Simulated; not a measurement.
# Ge5Pt: one candidate of a structure search

Where does this trial cell of Ge5Pt go when cell and atoms are let free?

Computed with an electronic-structure code (DFT PBE, scalar-relativistic, plane waves, PAW, unless a step's input says otherwise).

## (1) The structure to begin with

The structure is cubic, space group F-43m (No. 216). The conventional cell has a = 7.582 Å, b = 7.582 Å, c = 7.582 Å, α = 90.00°, β = 90.00°, γ = 90.00°. Ge (site symmetry 3m) has 6 Ge at 2.68 Å as nearest neighbours. Around Ge (site symmetry -43m) lie 12 Ge at 3.14 Å and 4 Pt at 3.28 Å. Around Pt (site symmetry -43m) lie 16 Ge at 3.14 to 3.28 Å.

As a file:

```cif
data_structure
_symmetry_space_group_name_H-M 'F-43m'
_symmetry_Int_Tables_number 216
_cell_length_a 7.5820
_cell_length_b 7.5820
_cell_length_c 7.5820
_cell_angle_alpha 90.000
_cell_angle_beta 90.000
_cell_angle_gamma 90.000
_cell_volume 435.86
loop_
_atom_site_label
_atom_site_type_symbol
_atom_site_symmetry_multiplicity
_atom_site_Wyckoff_symbol
_atom_site_fract_x
_atom_site_fract_y
_atom_site_fract_z
_atom_site_occupancy
Ge1 Ge 16 e 0.62500 0.12500 0.87500 1
Ge2 Ge 4 d 0.25000 0.25000 0.75000 1
Pt1 Pt 4 a 0.00000 0.00000 0.00000 1
```

Recipe of the guess: species swapped into a database cell of LuCu5 (F-43m, No. 216), with Pt on the Lu sites and Ge on the Cu sites. Its size is a rough estimate.

## (2) Probe: one point on a coarse mesh

The input, input.yaml:

```yaml
crystal:
  lattice:
    - [0.0, 3.7909919, 3.7909919]
    - [3.7909919, 0.0, 3.7909919]
    - [3.7909919, 3.7909919, 0.0]
  atoms:
    - { symbol: Ge, position: [0.125, 0.625, 0.625] }
    - { symbol: Ge, position: [0.625, 0.625, 0.625] }
    - { symbol: Ge, position: [0.625, 0.125, 0.625] }
    - { symbol: Ge, position: [0.625, 0.625, 0.125] }
    - { symbol: Ge, position: [0.25, 0.25, 0.25] }
    - { symbol: Pt, position: [0.0, 0.0, 0.0] }
basis:
  ecutwfc: 420
kpoints:
  mp_grid: { grid: [4, 4, 4] }
hamiltonian:
  xc: pbe
scf:
  occupations: { method: gaussian, width: 0.1 }
  lower_state_search: "off"
output:
  forces: true
  stress: true
  eigenvalues: true
```

Launch:

```bash
$ dft run input.yaml --threads 1 --pin off --max-ram 2560MiB --backend cpu --events-out ev --progress --plain --runs-dir out
```

Standard output, shortened:

```text
[...]
SCF converged after 7 iterations
Free energy (F): -33994.766476 eV
[...]
E sigma→0 (E₀):  -33994.751561 eV
Entropy (-TS):   -0.029830 eV (-4.972 meV/atom)
Fermi energy:    13.057780 eV
[...]
--- Forces (eV/Å), atoms counted from 1 ---
  atom   1  Ge    -0.02745509     0.02745509     0.02745509
  atom   2  Ge    -0.02745509    -0.02745509    -0.02745509
  atom   3  Ge     0.02745509    -0.02745509     0.02745509
  atom   4  Ge     0.02745509     0.02745509    -0.02745509
  atom   5  Ge    -0.00000000     0.00000000     0.00000000
  atom   6  Pt    -0.00000000     0.00000000     0.00000000
[...]
--- Stress (GPa, compression-positive) ---
        5.516676       0.000000      -0.000000
        0.000000       5.516676      -0.000000
       -0.000000      -0.000000       5.516676
  P = ⅓ Tr σ = 5.5167 GPa (55.167 kbar)
--- Band table (eV; the first three rows and the last of 8) ---
[...]
```

Run time: 2 s. Hardware: 1 thread of Intel Xeon 6975P-C (Granite Rapids), shared host; peak memory 0.4 GiB.

Read-out: pressure 5.5 GPa, largest force 0.05 eV/Å, gap on this mesh none (metal). A cheap, loose relaxation comes first.

## (3) A loose first relaxation

input.yaml: that of step 2 with these lines changed.

```diff
@@ -25 +25,6 @@
   eigenvalues: true
+relax:
+  adjacent_minimum: "off"
+  f_tol: 0.04
+  max_steps: 70
+  cell: { stress_tol: 0.4 }
```

Launch:

```bash
$ dft run input.yaml --threads 1 --pin off --max-ram 2560MiB --backend cpu --events-out ev --progress --plain --runs-dir out
```

Standard output:

```text
Warning: RAYON_NUM_THREADS=1 ignored (pool sized by the plan → 1); use --threads N
Engine: dft, x86_64-unknown-linux-gnu
Pseudopotentials: kind: paw
Pseudopotential: Ge, paw, valence charge 14, recommended cutoff 420 eV (normal), Ge.paw
Pseudopotential: Pt, paw, valence charge 18, recommended cutoff 420 eV (normal), Pt.paw
Functional definition: PBE
  parameter kappa = 0.804
  parameter beta = 0.06672455060314922
  exchange = pbe_x(kappa = kappa, mu = beta*pi^2/3)
  correlation = pbe_c(beta = beta)
Crystal: 6 atoms, lattice volume = 108.965 Å³
Basis set: ecut = 420 eV, 2109 PW (Γ), exchange–correlation on 72×72×72 points (8 copies of the dense FFT grid, shifted against one another)
Bands: 53, of which v1, the nominal top of the filled ones, is band 44 counted from 1 (43 counted from 0)
Symmetry: 24 space group operations
Space group: F-43m (ITA 216), of the structure as read, at distance tolerance 4.8e-5 Å
k-points: 8 of 64 (time reversal used)
Non-local potential: Ge, projectors of the file, l = 0: 2, l = 1: 2, l = 2: 3, l = 3: 1
Non-local potential: Pt, projectors of the file, l = 0: 3, l = 1: 2, l = 2: 2, l = 3: 1
PAW form: soft (Blöchl's): semilocal exchange-correlation on the pseudo side does not see the compensation charge
PAW one-centre angular grid: Ge, 590 points (default); XC on 64 Gauss nodes
PAW one-centre angular grid: Pt, 590 points (default); XC on 64 Gauss nodes
Initial density: superposition of atomic densities (neutral atoms: chi_scale 0, normalization atom), corrected by the library's trained network
Initial wavefunctions: pseudopotential atomic-orbital guess
Functional: x = pbe(κ = 0.804, μ = 0.2195149727645171), c = pbe(β = 0.06672455060314922)
SCF iter   1: F=—  HF=-33994.775191 eV  |F-HF|=—  |Δ(HF+E_count)|=         —  Δρ=4.52e-3  dr2=3.92e-2  ethr=1.77e-3  ⟨swp⟩=6.1  Hψ=1397  notcnv=0  defer=1
preconditioner: auto → Kerker (q_TF=auto, 2.633 Å⁻¹)  [metal: Δε(μ)=0.056 eV  Ē_g=20.283 eV  σ=0.100 eV  W_gap=0.29  n_scr=26 (ndim 8)  ℏωp=31.8 eV  f_vac=0.000  D(μ)=5.93/eV (n_scr^D=58)]
SCF iter   2: F=—  HF=-33994.770874 eV  |F-HF|=—  |Δ(HF+E_count)|=   4.32e-3  Δρ=2.86e-3  dr2=1.78e-2  ethr=4.46e-5  ⟨swp⟩=1.2  Hψ=490  notcnv=0  defer=1
SCF iter   3: F=—  HF=-33994.766853 eV  |F-HF|=—  |Δ(HF+E_count)|=   4.02e-3  Δρ=7.14e-4  dr2=1.05e-3  ethr=2.02e-5  ⟨swp⟩=2.0  Hψ=499  notcnv=0  defer=1
SCF iter   4: F=—  HF=-33994.766457 eV  |F-HF|=—  |Δ(HF+E_count)|=   3.97e-4  Δρ=3.15e-4  dr2=7.45e-5  ethr=1.20e-6  ⟨swp⟩=2.0  Hψ=576  notcnv=0  defer=1
SCF iter   5: F=—  HF=-33994.766476 eV  |F-HF|=—  |Δ(HF+E_count)|=   1.92e-5  Δρ=5.63e-5  dr2=3.04e-6  ethr=8.47e-8  ⟨swp⟩=2.0  Hψ=567  notcnv=0  defer=1
SCF iter   6: F=—  HF=-33994.766476 eV  |F-HF|=—  |Δ(HF+E_count)|=   3.34e-7  Δρ=1.12e-5  dr2=1.32e-7  ethr=3.46e-9  ⟨swp⟩=2.0  Hψ=569  notcnv=0  defer=1
SCF iter   7: F=-33994.766476 eV  HF=-33994.766476 eV  |F-HF|=5.75e-8  |Δ(HF+E_count)|=   2.27e-8  Δρ=4.75e-6  dr2=1.70e-8  ethr=1.14e-10  ⟨swp⟩=7.6  Hψ=1605  notcnv=0
SCF 1 converged in 7 iterations: F = -33994.766476 eV  dr2 = 1.70e-8
relax step   1: F+E_penalty+E_count = -33994.76647617 eV  Δ(F+E_penalty+E_count) = +0.000e0 eV  max|allowed force component| = 2.746e-2 eV/Å  Δτ_max = 0.0000 Å  P = +5.517 GPa  Ω = 108.965 Å³  (7 SCF iters, dr2 threshold 1.00e-7 eV, accepted)
Crystal: 6 atoms, lattice volume = 118.138 Å³
Basis set: ecut = 420 eV, 2277 PW (Γ), exchange–correlation on 72×72×72 points (8 copies of the dense FFT grid, shifted against one another)
Initial density: handed on by an earlier stage of this run
Initial wavefunctions: those handed on with the density
iter 1 solved again at ethr=2.87e-4 eV; its pass at ethr=3.10e-3 eV (dr2=2.53e-1 eV) is discarded
SCF iter   1: F=—  HF=-33994.909039 eV  |F-HF|=—  |Δ(HF+E_count)|=         —  Δρ=8.99e-3  dr2=2.57e-1  ethr=2.87e-4  ⟨swp⟩=1.0  Hψ=1795  notcnv=0
preconditioner: auto → Kerker (q_TF=auto, 2.598 Å⁻¹)  [metal: Δε(μ)=0.083 eV  Ē_g=19.992 eV  σ=0.100 eV  W_gap=0.42  n_scr=26 (ndim 8)  ℏωp=30.6 eV  f_vac=0.000  D(μ)=6.61/eV (n_scr^D=58)]
SCF iter   2: F=—  HF=-33994.883929 eV  |F-HF|=—  |Δ(HF+E_count)|=   2.51e-2  Δρ=4.58e-3  dr2=7.78e-2  ethr=2.87e-4  ⟨swp⟩=1.0  Hψ=424  notcnv=0
SCF iter   3: F=—  HF=-33994.872909 eV  |F-HF|=—  |Δ(HF+E_count)|=   1.10e-2  Δρ=8.75e-4  dr2=1.78e-3  ethr=8.84e-5  ⟨swp⟩=2.0  Hψ=453  notcnv=0
SCF iter   4: F=—  HF=-33994.872591 eV  |F-HF|=—  |Δ(HF+E_count)|=   3.18e-4  Δρ=3.64e-4  dr2=1.80e-4  ethr=2.03e-6  ⟨swp⟩=2.0  Hψ=803  notcnv=0
SCF iter   5: F=—  HF=-33994.872486 eV  |F-HF|=—  |Δ(HF+E_count)|=   1.05e-4  Δρ=1.37e-4  dr2=3.86e-5  ethr=2.05e-7  ⟨swp⟩=2.0  Hψ=711  notcnv=0
SCF iter   6: F=—  HF=-33994.872482 eV  |F-HF|=—  |Δ(HF+E_count)|=   3.40e-6  Δρ=5.91e-5  dr2=7.76e-6  ethr=4.39e-8  ⟨swp⟩=2.0  Hψ=536  notcnv=0
SCF iter   7: F=-33994.872481 eV  HF=-33994.872481 eV  |F-HF|=1.11e-9  |Δ(HF+E_count)|=   7.57e-7  Δρ=8.40e-6  dr2=8.33e-8  ethr=6.82e-10  ⟨swp⟩=4.4  Hψ=1500  notcnv=0
SCF 2 converged in 7 iterations: F = -33994.872481 eV  dr2 = 8.33e-8
relax step   2: F+E_penalty+E_count = -33994.87248148 eV  Δ(F+E_penalty+E_count) = -1.060e-1 eV  max|allowed force component| = 1.074e-2 eV/Å  Δτ_max = 0.0024 Å  P = -1.257 GPa  Ω = 118.138 Å³  energy of the carried Pulay correction = -1.985e-3 eV  (7 SCF iters, dr2 threshold 6.00e-7 eV, accepted)
Crystal: 6 atoms, lattice volume = 116.324 Å³
Basis set: ecut = 420 eV, 2229 PW (Γ), exchange–correlation on 72×72×72 points (8 copies of the dense FFT grid, shifted against one another)
iter 1 solved again at ethr=1.19e-5 eV; its pass at ethr=3.10e-3 eV (dr2=1.05e-2 eV) is discarded
SCF iter   1: F=—  HF=-33994.882120 eV  |F-HF|=—  |Δ(HF+E_count)|=         —  Δρ=1.78e-3  dr2=9.78e-3  ethr=1.19e-5  ⟨swp⟩=1.0  Hψ=1749  notcnv=0
preconditioner: auto → Kerker (q_TF=auto, 2.604 Å⁻¹)  [metal: Δε(μ)=0.037 eV  Ē_g=20.036 eV  σ=0.100 eV  W_gap=0.21  n_scr=26 (ndim 8)  ℏωp=30.8 eV  f_vac=0.000  D(μ)=6.03/eV (n_scr^D=58)]
SCF iter   2: F=—  HF=-33994.881269 eV  |F-HF|=—  |Δ(HF+E_count)|=   8.51e-4  Δρ=9.25e-4  dr2=3.05e-3  ethr=1.11e-5  ⟨swp⟩=1.0  Hψ=424  notcnv=0
SCF iter   3: F=—  HF=-33994.880861 eV  |F-HF|=—  |Δ(HF+E_count)|=   4.08e-4  Δρ=1.66e-4  dr2=8.84e-5  ethr=3.47e-6  ⟨swp⟩=2.0  Hψ=444  notcnv=0
SCF iter   4: F=—  HF=-33994.880894 eV  |F-HF|=—  |Δ(HF+E_count)|=   3.34e-5  Δρ=6.51e-5  dr2=4.62e-6  ethr=1.01e-7  ⟨swp⟩=2.0  Hψ=747  notcnv=0
SCF iter   5: F=—  HF=-33994.880888 eV  |F-HF|=—  |Δ(HF+E_count)|=   6.06e-6  Δρ=2.45e-5  dr2=8.26e-7  ethr=5.25e-9  ⟨swp⟩=2.0  Hψ=736  notcnv=0
SCF iter   6: F=-33994.880888 eV  HF=-33994.880888 eV  |F-HF|=4.89e-9  |Δ(HF+E_count)|=   5.73e-8  Δρ=4.94e-6  dr2=3.49e-8  ethr=6.82e-10  ⟨swp⟩=5.1  Hψ=1436  notcnv=0
SCF 3 converged in 6 iterations: F = -33994.880888 eV  dr2 = 3.49e-8
relax step   3: F+E_penalty+E_count = -33994.88088822 eV  Δ(F+E_penalty+E_count) = -8.407e-3 eV  max|allowed force component| = 3.336e-3 eV/Å  Δτ_max = 0.0006 Å  P = -0.140 GPa  Ω = 116.324 Å³  energy of the carried Pulay correction = -1.605e-3 eV  (6 SCF iters, dr2 threshold 6.00e-7 eV, accepted)
Basis set: ecut = 420 eV, 2229 PW (Γ), exchange–correlation on 80×80×80 points (8 copies of the dense FFT grid, shifted against one another)
Initial wavefunctions: pseudopotential atomic-orbital guess (no wavefunctions were taken with the density)
iter 1 solved again at ethr=9.84e-8 eV; its pass at ethr=3.10e-3 eV (dr2=8.66e-5 eV) is discarded
SCF iter   1: F=—  HF=-33994.870159 eV  |F-HF|=—  |Δ(HF+E_count)|=         —  Δρ=1.54e-3  dr2=6.19e-5  ethr=9.84e-8  ⟨swp⟩=3.0  Hψ=2332  notcnv=0
preconditioner: auto → Kerker (q_TF=auto, 2.604 Å⁻¹)  [metal: Δε(μ)=0.033 eV  Ē_g=20.036 eV  σ=0.100 eV  W_gap=0.18  n_scr=26 (ndim 8)  ℏωp=30.8 eV  f_vac=0.000  D(μ)=6.12/eV (n_scr^D=58)]
SCF iter   2: F=—  HF=-33994.879366 eV  |F-HF|=—  |Δ(HF+E_count)|=   9.21e-3  Δρ=7.84e-4  dr2=1.56e-5  ethr=7.03e-8  ⟨swp⟩=2.0  Hψ=518  notcnv=0
SCF iter   3: F=—  HF=-33994.882489 eV  |F-HF|=—  |Δ(HF+E_count)|=   3.12e-3  Δρ=3.69e-5  dr2=1.34e-7  ethr=1.78e-8  ⟨swp⟩=2.0  Hψ=517  notcnv=0
SCF iter   4: F=—  HF=-33994.882500 eV  |F-HF|=—  |Δ(HF+E_count)|=   1.06e-5  Δρ=4.91e-6  dr2=1.91e-8  ethr=1.52e-10  ⟨swp⟩=2.0  Hψ=773  notcnv=0
SCF iter   5: F=—  HF=-33994.882500 eV  |F-HF|=—  |Δ(HF+E_count)|=   9.74e-9  Δρ=1.81e-6  dr2=4.56e-9  ethr=2.17e-11  ⟨swp⟩=2.0  Hψ=684  notcnv=0
SCF iter   6: F=-33994.882500 eV  HF=-33994.882500 eV  |F-HF|=4.07e-10  |Δ(HF+E_count)|=  1.60e-10  Δρ=3.91e-7  dr2=5.48e-10  ethr=4.36e-12  ⟨swp⟩=3.9  Hψ=1189  notcnv=0
SCF 4 converged in 6 iterations: F = -33994.882500 eV  dr2 = 5.48e-10
relax step   4: F+E_penalty+E_count = -33994.88249981 eV  Δ(F+E_penalty+E_count) = -1.612e-3 eV  max|allowed force component| = 3.321e-3 eV/Å  Δτ_max = 0.0000 Å  P = -0.137 GPa  Ω = 116.324 Å³  stress off target by 1.37e-1 GPa  SCF on the basis re-selected at this cell (its energy is not comparable with the rows above)  (6 SCF iters)
basis re-selected at this cell: Δ(F+E_penalty+E_count) = -1.612e-3 eV, ΔP = +0.003 GPa vs the last step (what re-selecting the basis moved, of the pressure what is left beyond the Pulay correction that the steps carried, after the strain that the cell walked since its last selection, with what the two solves' SCF thresholds leave and, on support functions, any second-order correction that the steps lacked; it is no measure of the basis error at this ecutwfc). The dense FFT grid was sized anew with the basis: this SCF ran on 40×40×40 points, the steps before it on 36×36×36, so part of this shift can come from that change (see relax.cell in the input reference). This SCF's stress stands 1.37e-1 GPa from its target on what of the cell is left free (relax.cell.stress_tol is 4.00e-1 GPa) and its largest allowed force component is 3.32e-3 eV/Å (relax.f_tol is 4.00e-2 eV/Å): within both
SCF converged after 6 iterations
Free energy (F): -33994.882500 eV
Harris-Foulkes:  -33994.882500 eV  (|F-HF|=4.07e-10)
Internal energy: -33994.851879 eV  (E = F + TS)
E sigma→0 (E₀):  -33994.867189 eV
Entropy (-TS):   -0.030621 eV (-5.104 meV/atom)
Fermi energy:    11.966669 eV
--- Per-component energies (eV) ---
  E_band       = -843.700776
  E_kinetic    = 1187.409127
  E_local      = -12744.473097  (includes V_loc(G=0)·N_el)
  E_nonlocal   = 2276.137256
  E_hartree    = 5438.257829
  E_xc         = -638.034577
  E_vxc        = -622.781625  (∫ρ·V_xc dr)
  E_paw        = -19533.649815  (= ΣΔE_a)
  E_vpaw       = -1816.510771  (= ΣTr[D̂ρ^β])
  E_aug_tail   = 0.001970  (compensation charges beyond the density's cutoff)
  E_ewald      = -9980.500573
  E_smearing   = -0.030621  (= −TS)
  E_closure    = 0.000000  (closes the sum)
  Σ components = -33994.882500   (vs F -33994.882500, Δ=0.00e0)
--- Forces (eV/Å), atoms counted from 1 ---
  atom   1  Ge    -0.00332094     0.00332094     0.00332094
  atom   2  Ge    -0.00332094    -0.00332094    -0.00332094
  atom   3  Ge     0.00332094    -0.00332094     0.00332094
  atom   4  Ge     0.00332094     0.00332094    -0.00332094
  atom   5  Ge    -0.00000000    -0.00000000     0.00000000
  atom   6  Pt    -0.00000000     0.00000000     0.00000000
  max |Σ_I F_I| component: 5.67e-17 eV/Å
--- Stress (GPa, compression-positive) ---
       -0.136928      -0.000000      -0.000000
       -0.000000      -0.136928       0.000000
       -0.000000       0.000000      -0.136928
  P = ⅓ Tr σ = -0.1369 GPa (-1.369 kbar)
--- Band table (eV; the first three rows and the last of 8) ---
  k-point 0: bands = ["-85.5987", "-39.8492", "-39.8492", "-39.8492", "-13.2415", "-13.1812", "-13.1812", "-13.1812", "-13.1805", "-13.1805", "-13.0938", "-13.0938", "-13.0938", "-13.0480", "-13.0480", "-13.0380", "-13.0380", "-13.0380", "-13.0344", "-13.0344", "-13.0344", "-13.0148", "-13.0148", "-13.0019", "-13.0019", "-13.0019", "-12.9536", "-12.9536", "-12.9536", "-1.2230", "4.7163", "5.4151", "5.4151", "5.4151", "5.7703", "7.3323", "7.3323", "7.3323", "8.4589", "8.4589", "10.7042", "10.7042", "10.7042", "11.6974", "11.9937", "11.9937", "11.9937", "12.2841", "12.2841", "18.2800", "18.2800", "18.2800", "18.4007"]
  k-point 1: bands = ["-85.5987", "-39.8492", "-39.8492", "-39.8492", "-13.2218", "-13.1781", "-13.1781", "-13.1717", "-13.1512", "-13.1512", "-13.0957", "-13.0889", "-13.0889", "-13.0536", "-13.0536", "-13.0418", "-13.0405", "-13.0405", "-13.0381", "-13.0304", "-13.0304", "-13.0207", "-13.0205", "-13.0205", "-13.0050", "-13.0050", "-12.9789", "-12.9789", "-12.9536", "-0.8149", "2.8721", "4.5676", "5.0821", "5.0821", "7.0958", "7.6329", "7.6329", "9.0776", "9.0776", "9.1081", "10.0147", "10.1361", "10.1361", "11.4511", "11.4511", "11.6099", "14.1502", "14.1502", "14.5061", "15.7728", "15.7728", "15.9458", "18.4309"]
  k-point 2: bands = ["-85.5987", "-39.8492", "-39.8492", "-39.8492", "-13.2062", "-13.1756", "-13.1756", "-13.1393", "-13.0968", "-13.0951", "-13.0951", "-13.0836", "-13.0830", "-13.0830", "-13.0644", "-13.0644", "-13.0512", "-13.0512", "-13.0382", "-13.0338", "-13.0338", "-13.0312", "-13.0312", "-13.0248", "-13.0210", "-13.0210", "-12.9929", "-12.9929", "-12.9536", "-0.0304", "1.3141", "4.3156", "4.8423", "4.8423", "7.2564", "7.8909", "7.8909", "9.1865", "9.1865", "10.0720", "10.2670", "10.2670", "11.1087", "12.1061", "12.2738", "12.2738", "13.0442", "13.0442", "14.5855", "15.1386", "15.9599", "15.9599", "18.5996"]
  k-point 7: bands = ["-85.5987", "-39.8492", "-39.8492", "-39.8492", "-13.1604", "-13.1601", "-13.1539", "-13.1530", "-13.1013", "-13.1005", "-13.0993", "-13.0921", "-13.0802", "-13.0703", "-13.0690", "-13.0650", "-13.0605", "-13.0546", "-13.0440", "-13.0377", "-13.0268", "-13.0233", "-13.0227", "-13.0226", "-13.0181", "-13.0118", "-13.0076", "-13.0025", "-13.0021", "0.8729", "1.0176", "2.5939", "3.8031", "5.6974", "7.9073", "8.1265", "8.5372", "9.5399", "9.5824", "9.7144", "10.0617", "10.1619", "11.8876", "11.9611", "12.3584", "13.1977", "13.2989", "14.0829", "14.3892", "15.3690", "16.1320", "16.2531", "16.6308"]
--- Relaxed structure (3 steps of the walk, 3 accepted, 1 SCFs on fresh bases) ---
  F+E_penalty+E_count = -33994.88249981 eV   max|allowed force component| = 3.321e-3 eV/Å   (the final SCF, on the basis selected at the relaxed cell)
  cell:  # Å, volume = 116.3239 Å³
    - [6.114446439474708e-34, 3.8744762934616714, 3.8744762934616714]
    - [3.8744762934616714, 1.4267041692107651e-33, 3.8744762934616714]
    - [3.8744762934616714, 3.8744762934616714, 1.0190744065791178e-33]
  atoms:
    - { symbol: Ge, position: [0.12567217012315435, 0.6247759432922818, 0.6247759432922818] }
    - { symbol: Ge, position: [0.6247759432922818, 0.6247759432922818, 0.6247759432922818] }
    - { symbol: Ge, position: [0.6247759432922818, 0.12567217012315435, 0.6247759432922818] }
    - { symbol: Ge, position: [0.6247759432922818, 0.6247759432922818, 0.12567217012315435] }
    - { symbol: Ge, position: [0.24999999999999997, 0.24999999999999997, 0.24999999999999997] }
    - { symbol: Pt, position: [-3.574929072275165e-21, 1.5491359313190844e-20, 3.574929072275538e-21] }
```

It took 9.7 s on 1 thread of Intel Xeon 6975P-C (Granite Rapids), shared host; peak memory 0.42 GiB.

The steps of the relaxation:

```csv
step,energy from step 1 (eV/cell),largest force component (eV/Å),pressure (GPa),volume (Å³)
1,0.0000,0.0275,5.52,108.97
2,-0.1060,0.0107,-1.26,118.14
3,-0.1144,0.0033,-0.14,116.32
4,-0.1160,0.0033,-0.14,116.32
```

Step 1 is the start. Step 4 repeats the geometry before it on a plane-wave basis chosen anew for that cell, so its energy need not be comparable with the rows above.

Lengths and angles in the start's conventional setting:

|  | before | after | change |
| --- | --- | --- | --- |
| a (Å) | 7.582 | 7.749 | +2.2 % |
| b (Å) | 7.582 | 7.749 | +2.2 % |
| c (Å) | 7.582 | 7.749 | +2.2 % |
| volume (Å³/atom) | 18.16 | 19.39 | +6.8 % |
| shortest distance (Å) | 2.681 | 2.735 | +2.0 % |
| space group (0.01 Å) | F-43m | F-43m | same |

Forces and stress were held to the start's 24 operations: a distortion of lower symmetry was not tested.

[end of part 1 of 2]
